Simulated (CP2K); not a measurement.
# C2H3BFN (SMILES FB1C=NC1): PM6

What is the vertical ionisation energy of C2H3BFN at PM6? 

The results are computed with CP2K 2026.2.

3 further runs of the same task are left out: 1 that didn't finish, 2 set aside as unsound or not needed. Runs told in other sessions of the task aren't counted.

### Step 1. The molecule

C2H3BFN has 8 atoms, charge 0, and is taken as a singlet. SMILES: `FB1C=NC1`. The coordinates come from a PBE0-D4/def2-TZVP relaxation.

Bond lengths: F1–B2 1.312 Å, B2–C3 1.553 Å, C3–N4 1.291 Å, B2–C5 1.580 Å, N4–C5 1.510 Å, C3–H6 1.087 Å, C5–H7 1.093 Å, C5–H8 1.090 Å. Some angles: F1–B2–C3 135.6°, F1–B2–C5 135.3°, C3–B2–C5 86.1°, B2–C3–N4 90.7°, C3–N4–C5 99.2°, B2–C5–N4 82.2°, B2–C3–H6 145.8°, N4–C3–H6 122.6°, B2–C5–H7 120.5°, B2–C5–H8 118.9°.

### Step 2. A single-point energy at PM6

Contents of molecule.xyz:

```xyz
8

F      0.213200    -1.007300     1.918400
B     -0.024100    -0.304800     0.836200
C      0.319000     1.128500     0.345800
N      0.303900     0.728600    -0.881200
C     -0.301700    -0.640600    -0.682300
H      0.656500     2.120900     0.633900
H      0.257100    -1.432700    -1.186200
H     -1.331600    -0.649700    -1.040300
```

Contents of qs.inp:

```
&global
  project_name qs
  run_type ENERGY
  print_level MEDIUM
&end global

&force_eval
  method Quickstep
  &dft
    &qs
      method PM6
      eps_default 1.0E-10
      &se
        &coulomb
          cutoff [angstrom] 50
          rc_range [angstrom] 0
        &end coulomb
        &exchange
          cutoff [angstrom] 50
          rc_range [angstrom] 0
        &end exchange
      &end se
    &end qs
    &poisson
      periodic NONE
      poisson_solver ANALYTIC
    &end poisson
    # self-consistent field
    &scf
      scf_guess ATOMIC
      eps_scf 1.0E-07
      max_scf 80
      added_mos 4
      &diagonalization
        algorithm STANDARD
      &end diagonalization
      &mixing
        method DIRECT_P_MIXING
        alpha 0.4
      &end mixing
    &end scf
    # extra output
    &print
      &moments
        periodic F
        reference COM
        max_moment 1
      &end moments
      &mo ON
        energies T
        occupation_numbers T
        ndigits 6
        &each
          qs_scf 0
        &end each
        add_last NUMERIC
      &end mo
      &hirshfeld OFF
      &end hirshfeld
    &end print
  &end dft
  # structure
  &subsys
    &cell
      abc 14 15.6 15.1
      periodic NONE
    &end cell
    &topology
      coord_file_name molecule.xyz
      coord_file_format XYZ
      &center_coordinates
      &end center_coordinates
    &end topology
  &end subsys
&end force_eval
```

Run with:

```
$ OMP_NUM_THREADS=1 cp2k.psmp -i qs.inp -o qs.out
```

What it wrote:

```text
CP2K| version string:                                       CP2K version 2026.2
[...]
 GLOBAL| Method name                                                        CP2K
[...]
 GLOBAL| Run type                                                         ENERGY
[...]
                             - Atoms:                                          8
[...]
                             - Spherical basis functions:                     23
[...]
 Number of electrons:                                                         26
[...]
     1 P_Mix/Diag. 0.40E+00    0.0     0.85060021       -30.2841502628 -3.03E+01
[...]
    21 DIIS/Diag.  0.60E-07    0.0     0.00000009       -36.4277174185 -2.13E-14
  *** SCF run converged in    21 steps ***
  Core-core repulsion energy [eV]:                           1698.68393695263444
  Core Hamiltonian energy [eV]:                             -1620.83155498358656
  Two-electron integral energy [eV]:                        -2138.20196732307932
  Electronic energy [eV]:                                   -2689.93253864512644
  Total energy [eV]:                                         -991.24860169249189
  Atomic reference energy [eV]:                               989.99259774694610
  Heat of formation [kcal/mol]:                               -28.96414135813407
[...]
 SE_DIPOLE| Moment [Debye]          0.68181157       0.31195364      -0.68100051
 SE_DIPOLE| Derivative [a.u.]       0.00000000       0.00000000       0.00000000
 ENERGY| Total FORCE_EVAL ( QS ) energy [hartree]            -36.427717418482594
[...]
```

Wall time 0.22 s (1 thread of Arm Neoverse V2, shared host).

### Step 3. The doublet cation, same level

molecule.xyz is that of step 2.

Contents of qs.inp:

```
&global
   project_name qs
   run_type ENERGY
   print_level MEDIUM
&end global

&force_eval
   method QUICKSTEP
   &dft
      charge 1
      multiplicity 2
      uks T
      &qs
         method PM6
         eps_default 1.0E-10
         &se
            &coulomb
               cutoff [angstrom] 50
               rc_range [angstrom] 0
            &end coulomb
            &exchange
               cutoff [angstrom] 50
               rc_range [angstrom] 0
            &end exchange
         &end se
      &end qs
      &poisson
         periodic NONE
         poisson_solver ANALYTIC
      &end poisson
      &scf
         scf_guess ATOMIC
         eps_scf 1.0E-07
         max_scf 80
         added_mos 4
         &diagonalization
            algorithm STANDARD
         &end diagonalization
         &mixing
            method DIRECT_P_MIXING
            alpha 0.4
         &end mixing
      &end scf
      &print
         &moments
            periodic F
            reference COM
            max_moment 1
         &end moments
         &mo ON
            energies T
            occupation_numbers T
            ndigits 6
            &each
               qs_scf 0
            &end each
            add_last NUMERIC
         &end mo
         &hirshfeld OFF
         &end hirshfeld
      &end print
   &end dft
   &subsys
      &cell
         abc [angstrom] 14 15.6 15.1
         periodic NONE
      &end cell
      &topology
         coord_file_name molecule.xyz
         coord_file_format XYZ
         &center_coordinates
         &end center_coordinates
      &end topology
   &end subsys
&end force_eval
```

Run with:

```
$ OMP_NUM_THREADS=1 cp2k.psmp -i qs.inp > qs.out 2>&1
```

What it wrote:

```text
CP2K| version string:                                       CP2K version 2026.2
[...]
 GLOBAL| Method name                                                        CP2K
[...]
 GLOBAL| Run type                                                         ENERGY
[...]
                             - Atoms:                                          8
[...]
                             - Spherical basis functions:                     23
[...]
 Number of electrons:                                                         13
[...]
     1 P_Mix/Diag. 0.40E+00    0.0     0.42852726       -29.8055366583 -2.98E+01
[...]
    56 DIIS/Diag.  0.10E-06    0.0     0.00000010       -36.0765547847 -6.39E-14
  *** SCF run converged in    56 steps ***
  Core-core repulsion energy [eV]:                           1698.68393695263444
  Core Hamiltonian energy [eV]:                             -1582.40000710959021
  Two-electron integral energy [eV]:                        -2195.95382062108547
  Electronic energy [eV]:                                   -2680.37691742013294
  Total energy [eV]:                                         -981.69298046749827
  Atomic reference energy [eV]:                               989.99259774694610
  Heat of formation [kcal/mol]:                               191.39373642325174
[...]
 SE_DIPOLE| Moment [Debye]          0.47459943      -1.92941984       2.25157000
 SE_DIPOLE| Derivative [a.u.]       0.00000000       0.00000000       0.00000000
 ENERGY| Total FORCE_EVAL ( QS ) energy [hartree]            -36.076554784661191
[...]
```

Wall time 0.3 s (1 thread of Arm Neoverse V2, shared host).

### Step 4. What came out

At PM6:

```
                                          quantity           value
                     singlet C2H3BFN: total energy    -36.42772 Eh
                    singlet C2H3BFN: dipole moment          1.01 D
                      singlet C2H3BFN: HOMO energy       -10.14 eV
                      singlet C2H3BFN: LUMO energy        -0.32 eV
                    singlet C2H3BFN: HOMO–LUMO gap         9.83 eV
                singlet C2H3BFN: heat of formation  -29.0 kcal/mol
                      doublet cation: total energy    -36.07655 Eh
doublet cation: HOMO energy (highest over α and β)       -17.85 eV
 doublet cation: LUMO energy (lowest over α and β)        -9.01 eV
                 doublet cation: heat of formation  191.4 kcal/mol
vertical ionisation energy (to the doublet cation)        9.556 eV
```

What this shows: The vertical ionisation energy comes to 9.56 eV (922 kJ/mol).
